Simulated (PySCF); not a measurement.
# C4H14BN2Si2: the cost of one run

Programs: PySCF 2.14.0, with routines of our own; each step states its level. All values are computed. Atoms count from 0.

## 1. The system as given

23 atoms, charge 0, multiplicity 2; geometry from: GFN2-xTB.

## 2. Open-shell or spin-flip excitations: unrestricted TDA M06-2X/def2-SVP

The job: settings as JSON, then the geometry in Å.

```
{"job": {"kind": "uabs", "xc": "M06-2X", "basis": "def2-SVP", "nstates": 10, "tda": true}, "charge": 0, "multiplicity": 2}
Si     3.693590    -0.202547     0.613101
N      2.170200    -0.381346    -0.177416
Si     0.903075     0.790176    -0.280577
N     -0.487961    -0.082048    -0.793748
C     -0.867001    -1.299306    -0.123655
C     -1.648015    -1.031170     1.188838
B     -2.692837     0.112142     1.020677
C     -2.506592     1.183566    -0.097271
C     -1.634364     0.648064    -1.260803
H      3.432211     0.045948     2.030788
H      4.471423     0.912055     0.059705
H      4.390937    -1.472843     0.405240
H      2.134803    -1.088887    -0.893201
H      0.863796     1.430599     1.042300
H      1.122389     1.801444    -1.322019
H     -1.501170    -1.887086    -0.799689
H      0.036550    -1.872934     0.091975
H     -0.927274    -0.679894     1.936127
H     -2.031536    -1.983342     1.563796
H     -3.423744     1.604523    -0.516918
H     -1.969704     2.021955     0.360830
H     -1.288796     1.476574    -1.882416
H     -2.244733    -0.018660    -1.882647
```

With the program's defaults for keys left out, this is: unrestricted TDA M06-2X/def2-SVP, vertical, gas phase, core orbitals frozen in the response.

Started as:

```console
OMP_NUM_THREADS=1 python excited_run.py task.json out
```

This one command runs all jobs of the session in turn.

Q: Estimate the wall time and peak memory of this first job on 1 thread of Intel Xeon 6975P-C, shared host.

About 3.8 min, with a peak of 0.95 GiB.
